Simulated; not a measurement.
**GeH4O: vertical and adiabatic energies of changing the electron count from a Python script**

Aim: vertical and adiabatic energies of changing the electron count, for GeH4O, run from a script. SMILES: [OH][GeH3].

Computed with an electronic-structure code through its Python package. Level of theory: r2SCAN/def2-SVP.

**1. The system**

Bond lengths: O1–Ge2 1.850 Å, O1–H3 0.928 Å, Ge2–H4 1.483 Å, Ge2–H5 1.562 Å, Ge2–H6 1.561 Å. Angles: O1–Ge2–H4 110.2°, O1–Ge2–H5 108.4°, O1–Ge2–H6 110.1°, H4–Ge2–H5 107.7°, H4–Ge2–H6 110.9°, H5–Ge2–H6 109.4°, Ge2–O1–H3 101.0°.

No structure file is read: the coordinates are typed or built in the script.

**2. The script**

Input file geh4o_adiabatic.py:

```python
"""How GeH4O relaxes after losing an electron."""

import dft as az
import numpy as np


def main() -> None:
    geometry_ang = [
        ("O", (0.5031, -1.3169, 0.4516)),
        ("Ge", (-0.2874, 0.2229, -0.2027)),
        ("H", (1.2418, -0.9641, 0.8891)),
        ("H", (-1.5165, -0.115, -0.961)),
        ("H", (0.7087, 0.9073, -1.193)),
        ("H", (-0.6076, 1.2019, 0.9699)),
    ]
    geh4o = az.Crystal.molecule()
    for symbol, xyz in geometry_ang:
        geh4o = geh4o.atom(symbol, xyz)

    calculation = geh4o.calculation().basis(gaussian="def2-SVP").functional("r2SCAN")
    symbols = [site.symbol for site in geh4o.cartesian_sites]
    start = np.array([site.position_ang for site in geh4o.cartesian_sites], dtype=float)
    rep = calculation.relax(force_tolerance=0.01).run(threads=1, backend="cpu").report
    end = np.array(rep["positions_ang"])

    minimum = az.Crystal.molecule()
    for symbol, place in zip(symbols, end):
        minimum = minimum.atom(symbol, place.tolist())
    ion = (
        minimum.calculation()
        .basis(gaussian="def2-SVP")  # atom-centred Gaussian functions
        .functional("r2SCAN")
        .charge(1)
        .spin("collinear", total=1)
    )
    vertical = ion.run(threads=1, backend="cpu").report
    settled = ion.relax(force_tolerance=0.01, max_steps=80).run(threads=1, backend="cpu").report
    print(f"vertical ionisation energy   {vertical['free_energy_ev'] - rep['free_energy_ev']:.3f} eV")
    print(f"adiabatic, no zero point     {settled['free_energy_ev'] - rep['free_energy_ev']:.3f} eV")
    print(f"relaxation energy of the ion {vertical['free_energy_ev'] - settled['free_energy_ev']:.3f} eV")
    ionised = np.array(settled["positions_ang"])
    print("final positions (A) and the move of each atom")
    for symbol, xyz, old in zip(symbols, ionised, end):
        print(f"{symbol:2s} {xyz[0]:10.5f} {xyz[1]:10.5f} {xyz[2]:10.5f}   {np.linalg.norm(xyz - old):7.4f}")


if __name__ == "__main__":
    main()
```

**3. What the engine is handed**

The engine receives this input (first run):

```yaml
crystal:
  periodic: [false, false, false]
  atoms:
    - { symbol: O, position_ang: [0.5031, -1.3169, 0.4516] }
    - { symbol: Ge, position_ang: [-0.2874, 0.2229, -0.2027] }
    - { symbol: H, position_ang: [1.2418, -0.9641, 0.8891] }
    - { symbol: H, position_ang: [-1.5165, -0.115, -0.961] }
    - { symbol: H, position_ang: [0.7087, 0.9073, -1.193] }
    - { symbol: H, position_ang: [-0.6076, 1.2019, 0.9699] }
basis:
  gaussian:
    orbitals: def2-SVP
hamiltonian:
  xc: r2scan
relax:
  f_tol: 0.01
```

**4. Launch**

Started as:

```
$ python geh4o_adiabatic.py
```

Log:

```text
vertical ionisation energy   10.637 eV
adiabatic, no zero point     10.348 eV
relaxation energy of the ion 0.290 eV
final positions (A) and the move of each atom
O     0.59904   -1.11745    0.24907    0.2601
Ge   -0.44100    0.32119   -0.15875    0.1940
H     1.24939   -1.06555    0.98577    0.0756
H    -1.56932   -0.23682   -1.01108    0.0950
H     0.76766    0.76180   -1.13318    0.2103
H    -0.56367    1.27293    1.02207    0.1014
```

Run time: 1.9 min. Hardware: 1 thread of Arm Neoverse V2, shared host; peak memory 0.24 GiB.

**5. What changed from run to run**

The engine's inputs for the other runs:

Run 2, against run 1:

```diff
@@ -4,6 +4,6 @@
-    - { symbol: O, position_ang: [0.5031, -1.3169, 0.4516] }
-    - { symbol: Ge, position_ang: [-0.2874, 0.2229, -0.2027] }
-    - { symbol: H, position_ang: [1.2418, -0.9641, 0.8891] }
-    - { symbol: H, position_ang: [-1.5165, -0.115, -0.961] }
-    - { symbol: H, position_ang: [0.7087, 0.9073, -1.193] }
-    - { symbol: H, position_ang: [-0.6076, 1.2019, 0.9699] }
+    - { symbol: O, position_ang: [0.45456971439484545, -1.2407173321578535, 0.4268426471170931] }
+    - { symbol: Ge, position_ang: [-0.2623473520461622, 0.26607705804081766, -0.2104278386957659] }
+    - { symbol: H, position_ang: [1.2715786711324124, -1.073937059637521, 0.9140409434122232] }
+    - { symbol: H, position_ang: [-1.5250780661431897, -0.20236858145922038, -0.9343462308940519] }
+    - { symbol: H, position_ang: [0.7115396588779278, 0.9578716561776066, -1.18438073975964] }
+    - { symbol: H, position_ang: [-0.6081626262158334, 1.2291742590361703, 0.9421712188201411] }
@@ -15,2 +15,4 @@
-relax:
-  f_tol: 0.01
+magnetization:
+  spin_polarized: true
+  initial_magnetization: 1.0
+total_charge: 1.0
```

Run 3, against run 1:

```diff
@@ -4,6 +4,6 @@
-    - { symbol: O, position_ang: [0.5031, -1.3169, 0.4516] }
-    - { symbol: Ge, position_ang: [-0.2874, 0.2229, -0.2027] }
-    - { symbol: H, position_ang: [1.2418, -0.9641, 0.8891] }
-    - { symbol: H, position_ang: [-1.5165, -0.115, -0.961] }
-    - { symbol: H, position_ang: [0.7087, 0.9073, -1.193] }
-    - { symbol: H, position_ang: [-0.6076, 1.2019, 0.9699] }
+    - { symbol: O, position_ang: [0.45456971439484545, -1.2407173321578535, 0.4268426471170931] }
+    - { symbol: Ge, position_ang: [-0.2623473520461622, 0.26607705804081766, -0.2104278386957659] }
+    - { symbol: H, position_ang: [1.2715786711324124, -1.073937059637521, 0.9140409434122232] }
+    - { symbol: H, position_ang: [-1.5250780661431897, -0.20236858145922038, -0.9343462308940519] }
+    - { symbol: H, position_ang: [0.7115396588779278, 0.9578716561776066, -1.18438073975964] }
+    - { symbol: H, position_ang: [-0.6081626262158334, 1.2291742590361703, 0.9421712188201411] }
@@ -14,0 +15,4 @@
+magnetization:
+  spin_polarized: true
+  initial_magnetization: 1.0
+total_charge: 1.0
@@ -16,0 +21 @@
+  max_steps: 80
```

**6. Run by run**

One row for each of the 3 runs:

```csv
run,kind of run,system,unpaired or total moment,energy (eV),<S²>,SCF cycles in all,CPU time (s)
1,relaxation,GeH4O,not set,-58620.5658,0.00,58,16
2,single point,"GeH4O, charge +1",1,-58609.9284,0.76,37,6.7
3,relaxation,"GeH4O, charge +1",1,-58610.2183,0.76,182,91
```

Totals carry meaning only in balanced differences at one level of theory.

**7. Path of the relaxation of run 1**

Step by step:

| step | energy from step 1 (eV) | largest force component (eV/Å) |
| --- | --- | --- |
| 1 | 0.0000 | 2.5146 |
| 2 | -0.1409 | 0.7234 |
| 3 | -0.1639 | 0.3606 |
| 4 | -0.1705 | 0.1046 |
| 5 | -0.1713 | 0.0129 |
| 6 | -0.1713 | 0.0006 |

Step 1 is the start.

Before: Bond lengths: O1–Ge2 1.850 Å, O1–H3 0.928 Å, Ge2–H4 1.483 Å, Ge2–H5 1.562 Å, Ge2–H6 1.561 Å. Angles: O1–Ge2–H4 110.2°, O1–Ge2–H5 108.4°, O1–Ge2–H6 110.1°, H4–Ge2–H5 107.7°, H4–Ge2–H6 110.9°, H5–Ge2–H6 109.4°, Ge2–O1–H3 101.0°.

After: Bond lengths: O1–Ge2 1.786 Å, O1–H3 0.966 Å, Ge2–H4 1.529 Å, Ge2–H5 1.541 Å, Ge2–H6 1.541 Å. Angles: O1–Ge2–H4 104.0°, O1–Ge2–H5 110.5°, O1–Ge2–H6 110.5°, H4–Ge2–H5 111.1°, H4–Ge2–H6 111.1°, H5–Ge2–H6 109.5°, Ge2–O1–H3 112.0°.

**8. Path of the relaxation of run 3**

Relaxation path:

| step | E - E(step 1) (eV) | largest force component (eV/Å) |
| --- | --- | --- |
| 1 | 0.0000 | 2.0573 |
| 2 | -0.2187 | 0.3240 |
| 3 | -0.2286 | 0.2281 |
| 4 | -0.2334 | 0.1370 |
| 5 | -0.2352 | 0.0275 |
| 6 | -0.2355 | 0.0417 |
| 7 | -0.2356 | 0.0201 |
| 8 | -0.2356 | 0.0425 |
| 9 | -0.2361 | 0.0568 |
| 10 | -0.2377 | 0.1033 |
| 11 | -0.2483 | 0.2738 |
| 12 | -0.2623 | 0.4914 |
| 13 | -0.2708 | 0.6413 |
| 14 | -0.2828 | 0.2483 |
| 15 | -0.2824 | 0.3106 |
| 16 | -0.2889 | 0.0901 |
| 17 | -0.2870 | 0.1861 |
| 18 | -0.2899 | 0.0271 |
| 19 | -0.2899 | 0.0299 |
| 20 | -0.2900 | 0.0043 |

Step 1 is the start. Steps 15, 17, 19 were tried and not accepted.

Before: Bond lengths: O1–Ge2 1.786 Å, O1–H3 0.966 Å, Ge2–H4 1.529 Å, Ge2–H5 1.541 Å, Ge2–H6 1.541 Å. Angles: O1–Ge2–H4 104.0°, O1–Ge2–H5 110.5°, O1–Ge2–H6 110.5°, H4–Ge2–H5 111.1°, H4–Ge2–H6 111.1°, H5–Ge2–H6 109.5°, Ge2–O1–H3 112.0°.

After: Bond lengths: O1–Ge2 1.821 Å, O1–H3 0.984 Å, Ge2–H4 1.520 Å, Ge2–H5 1.614 Å, Ge2–H6 1.522 Å. Angles: O1–Ge2–H4 105.0°, O1–Ge2–H5 85.6°, O1–Ge2–H6 111.5°, H4–Ge2–H5 108.5°, H4–Ge2–H6 127.2°, H5–Ge2–H6 111.0°, Ge2–O1–H3 120.2°.

**9. Summary of results**

| quantity | value |
| --- | --- |
| vertical ionisation energy | 10.637 eV |
| adiabatic ionisation energy, no zero point | 10.348 eV |
| runs compared | 3 |

In words: The ionisation energy is a difference of two total energies at the neutral geometry; letting the ion relax lowers it by 0.29 eV. In CPU time, run 3 cost about 14 times as much as run 2. Run 1: After 5 moves the largest shift is 0.117 Å, of atom 3 (H). Run 3: The relaxation took 16 moves; the largest shift is 0.260 Å, of atom 1 (O). The energies are electronic: no zero-point or thermal terms, and the basis set is short of its limit. The product may relax into another structure. The relaxation finds the nearest minimum, so the adiabatic value is an upper bound.
